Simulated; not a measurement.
**Na-Y mixtures: scan of ordered alloys across composition**

Aim: a scan of ordered alloys across composition, for Na-Y mixtures, run from a script.

All numbers are computed with an electronic-structure code, driven from Python. Level of theory: DFT LDA, plane waves, PAW.

## 1. The system

Na Fm-3m: The structure is cubic, space group Fm-3m (No. 225). Conventional cell: a = 5.390 Å, b = 5.390 Å, c = 5.390 Å, α = 90.00°, β = 90.00°, γ = 90.00°. Around Na (site symmetry m-3m) lie 12 Na at 3.81 Å.

Na3Y Pm-3m: The structure is cubic, space group Pm-3m (No. 221). The conventional cell has a = 5.315 Å, b = 5.315 Å, c = 5.315 Å, α = 90.00°, β = 90.00°, γ = 90.00°. Y (site symmetry m-3m) is surrounded by 12 Na at 3.76 Å. Na (site symmetry 4/mmm) has 4 Y at 3.76 Å and 8 Na at 3.76 Å as nearest neighbours.

NaY P4/mmm: It takes space group P4/mmm (No. 123, tetragonal). The conventional cell has a = 3.705 Å, b = 3.705 Å, c = 5.240 Å, α = 90.00°, β = 90.00°, γ = 90.00°. Y (site symmetry 4/mmm) is surrounded by 4 Y at 3.71 Å and 8 Na at 3.71 Å. Around Na (site symmetry 4/mmm) lie 8 Y at 3.71 Å and 4 Na at 3.71 Å.

NaY3 Pm-3m: Symmetry: Pm-3m, No. 221, cubic system. The conventional cell has a = 5.165 Å, b = 5.165 Å, c = 5.165 Å, α = 90.00°, β = 90.00°, γ = 90.00°. Y (site symmetry 4/mmm) is surrounded by 8 Y at 3.65 Å and 4 Na at 3.65 Å. Na (site symmetry m-3m) is surrounded by 12 Y at 3.65 Å.

Y Fm-3m: It takes space group Fm-3m (No. 225, cubic). The conventional cell has a = 5.090 Å, b = 5.090 Å, c = 5.090 Å, α = 90.00°, β = 90.00°, γ = 90.00°. Y (site symmetry m-3m) is surrounded by 12 Y at 3.60 Å.

The script holds or builds the structure itself.

## 2. The code

Contents of alloy.py:

```python
'''Mixing of Na and Y on the fcc lattice, after relaxing cells and atoms.'''

from collections import Counter

import dft as az
import numpy as np


def fcc(A, a):
    return (
        az.Lattice.fcc(a)
        .space_group(225)
        .atom(A, (0, 0, 0))
        .primitive()
    )

A_FIRST, A_LAST = 5.39, 5.09


def compute(name, crystal):
    calc = (
        crystal.calculation()
        .scf(tolerance=1e-06, self_checks='low')
        .mixing('broyden', preconditioner='kerker')
        .functional('LDA')
        .basis(460)
        .kpoints(spacing=0.26)
        .occupations('fermi_dirac', width=0.1)
        .band_table()
    )
    calc = calc.relax(force_tolerance=0.03, max_steps=60, cell=True)
    return calc.run(threads=1)

def relaxed_twice(name, crystal):
    # the second pass draws mesh and plane waves anew for the relaxed cell
    first = compute(name, crystal)
    again = az.Crystal(lattice=az.Lattice.of(first.lattice.cell_ang))
    for site in first.report['lattice']['sites']:
        again = again.atom(site['symbol'], site['position_frac'])
    return compute(name, again)


def volume_per_atom(outcome):
    return abs(np.linalg.det(outcome.lattice.cell_ang)) / len(outcome.lattice.sites)


def counts(outcome):
    return Counter(site.symbol for site in outcome.lattice.sites)

# swap the mixed sites of the conventional cell one by one
phases = {}
for k in range(4 + 1):
    a = A_FIRST + (A_LAST - A_FIRST) * k / 4
    cell = fcc('Na', a).conventional().resolved()
    sites = [site.position for site in cell.sites if site.symbol == 'Na']
    for position in sites[:k]:
        cell = cell.substitution('Y', at=position, replaces='Na')
    phases[f'Na{4 - k}Y{k}'] = cell.resolved()

done = {name: relaxed_twice(name, crystal) for name, crystal in phases.items()}

# mixing quantities against the straight line between the end members, both on this lattice
x = {name: counts(o)['Y'] / (counts(o)['Na'] + counts(o)['Y']) for name, o in done.items()}
first, last = min(x, key=x.get), max(x, key=x.get)
energy = {name: o.report['energy_sigma0_ev'] / len(o.lattice.sites) for name, o in done.items()}
volume = {name: volume_per_atom(o) for name, o in done.items()}
rows = []
for name in sorted(done, key=x.get):
    line = lambda table: (1 - x[name]) * table[first] + x[name] * table[last]
    rows.append((name, x[name], 1000 * (energy[name] - line(energy)), volume[name], 100 * (volume[name] / line(volume) - 1)))
print('      cell        x(Y)  E_mix (meV/atom)  V (A^3/atom)  excess V (%)')
for row in rows:
    print(f'{str(row[0]):>10}  {row[1]:10.3f}  {row[2]:+16.1f}  {row[3]:12.3f}  {row[4]:+12.2f}')
# a fit of these few cells to Omega x(1 - x); small periodic cells, not a random solution
shape = np.array([row[1] * (1 - row[1]) for row in rows])
print('Omega =', round(float(shape @ [row[2] for row in rows] / (shape @ shape)), 1), 'meV/atom')
```

## 3. Running it

Launch:

```sh
> python alloy.py
```

Log:

```text
DeckWarning: scf.convergence.dr2_threshold = 1e-6 eV is looser than this run's default, which is 1e-7 eV or tighter. The error in the forces grows as the threshold's square root, so leave the key out unless less accurate forces are enough
DeckWarning: relax.cell: scf.convergence.dr2_threshold = 1e-6 eV is looser than the 4e-10 eV advised for a relaxation that steers and ends on the stress (1e-10 eV for each atom of the cell: 4). What an SCF threshold leaves in a stress goes as its square root, [...]
      cell        x(Y)  E_mix (meV/atom)  V (A^3/atom)  excess V (%)
     Na4Y0       0.000              +0.0        33.411         +0.00
     Na3Y1       0.250            +377.8        31.232         -3.71
     Na2Y2       0.500            +347.3        30.147         -4.17
     Na1Y3       0.750            +304.9        29.622         -2.83
     Na0Y4       1.000              +0.0        29.509         +0.00
Omega = 1617.6 meV/atom
```

(Warnings from the package without file and line, shortened.)

Run time: 88 s. Hardware: 1 thread of Arm Neoverse V2, shared host; peak memory 0.48 GiB.

## 4. The runs side by side

The 10 runs, in the order started:

```
run          system  space group at the end  energy (eV/atom)  from the elements (meV/atom)  final volume (Å³/atom)  pressure (GPa)  SCF cycles in all  CPU time (s)
  1    Na (4 atoms)                   Fm-3m        -1466.6192                           0.0                   33.41           -0.04                 20           6.5
  2    Na (4 atoms)                   Fm-3m        -1466.6192                           0.0                   33.41           -0.04                  7           2.1
  3  Na3Y (4 atoms)                   Pm-3m        -2035.9736                         377.8                   31.23           -0.01                 30            11
  4  Na3Y (4 atoms)                   Pm-3m        -2035.9736                         377.8                   31.23           -0.01                  8           2.7
  5   NaY (4 atoms)                  P4/mmm        -2605.7348                         348.8                   30.19            0.01                 43            26
  6   NaY (4 atoms)                  P4/mmm        -2605.7363                         347.3                   30.15            0.01                 15            17
  7  NaY3 (4 atoms)                   Pm-3m        -3175.5108                         304.9                   29.62           -0.01                 24           8.8
  8  NaY3 (4 atoms)                   Pm-3m        -3175.5108                         304.9                   29.62           -0.01                  9           2.9
  9     Y (4 atoms)                   Fm-3m        -3745.5480                           0.0                   29.51           -0.02                 15             7
 10     Y (4 atoms)                   Fm-3m        -3745.5480                           0.0                   29.51           -0.02                  8           3.5
```

Energies are extrapolated to zero smearing width, as in the script. Totals carry meaning only in balanced differences at one level of theory.

## 5. Path of the relaxation of run 3

The steps of the relaxation:

```csv
step,energy from step 1 (eV/cell),largest force component (eV/Å),pressure (GPa),volume (Å³)
1,0.0000,0.0000,-2.10,150.14
2,-0.1029,0.0000,-1.59,141.29
3,-0.1876,0.0000,0.51,121.24
4,-0.1929,0.0000,-0.09,125.56
5,-0.1931,0.0000,-0.01,124.93
6,-0.1925,0.0000,-0.01,124.93
```

Step 1 is the start. Step 6 repeats the geometry before it on a plane-wave basis chosen anew for that cell, so its energy need not be comparable with the rows above.

|  | before | after | change |
| --- | --- | --- | --- |
| a (Å) | 5.315 | 4.999 | -5.9 % |
| b (Å) | 5.315 | 4.999 | -5.9 % |
| c (Å) | 5.315 | 4.999 | -5.9 % |
| volume (Å³/atom) | 37.54 | 31.23 | -16.8 % |
| shortest distance (Å) | 3.758 | 3.535 | -5.9 % |
| space group (0.01 Å) | Pm-3m | Pm-3m | same |

The run keeps the 48 symmetry operations of the start, so it could not have lowered the symmetry.

## 6. Path of the relaxation of run 9

The steps of the relaxation:

| step | E - E(step 1) (eV/cell) | largest force component (eV/Å) | pressure (GPa) | volume (Å³) |
| --- | --- | --- | --- | --- |
| 1 | 0.0000 | 0.0000 | -4.12 | 131.87 |
| 2 | -0.1937 | 0.0000 | 0.16 | 117.55 |
| 3 | -0.1939 | 0.0000 | -0.02 | 118.04 |
| 4 | -0.1937 | 0.0000 | -0.02 | 118.04 |

Step 1 is the start. Step 4 repeats the geometry before it on a plane-wave basis chosen anew for that cell, so its energy need not be comparable with the rows above.

|  | before | after | change |
| --- | --- | --- | --- |
| a (Å) | 5.090 | 4.905 | -3.6 % |
| b (Å) | 5.090 | 4.905 | -3.6 % |
| c (Å) | 5.090 | 4.905 | -3.6 % |
| volume (Å³/atom) | 32.97 | 29.51 | -10.5 % |
| shortest distance (Å) | 3.599 | 3.469 | -3.6 % |
| space group (0.01 Å) | Fm-3m | Fm-3m | same |

The run keeps the 192 symmetry operations of the start, so it could not have lowered the symmetry.

## 7. Results

| quantity | value |
| --- | --- |
| runs compared | 10 |
| energy of Na3Y (run 3) from the elements | 378 meV/atom |
| energy of Na3Y (run 4) from the elements | 378 meV/atom |
| energy of NaY (run 5) from the elements | 349 meV/atom |
| energy of NaY (run 6) from the elements | 347 meV/atom |
| energy of NaY3 (run 7) from the elements | 305 meV/atom |

In words: Mixing energies: +378 meV an atom at x(Y) = 0.25 (volume -3.7 % off the straight line), +347 meV an atom at x(Y) = 0.50 (volume -4.2 % off the straight line) and +305 meV an atom at x(Y) = 0.75 (volume -2.8 % off the straight line). All are positive, so the end members on this lattice are favoured over these cells. In run 3, the volume shrank by 16.8 % over 4 moves, and the space group stayed Pm-3m. In run 9, over 2 moves the cell shrank by 10.5 % in volume, and the space group stayed Fm-3m. Notes:
- For the metals among these cells the mesh is coarse, so their volumes and pressures are rough.
- These are small ordered cells, with both end members on the same lattice, which need not be their own; they aren't random solutions. Differences under about 40 meV an atom lie within the error of mesh and functional.
- The cells are prototypes set up for this calculation and needn't exist.
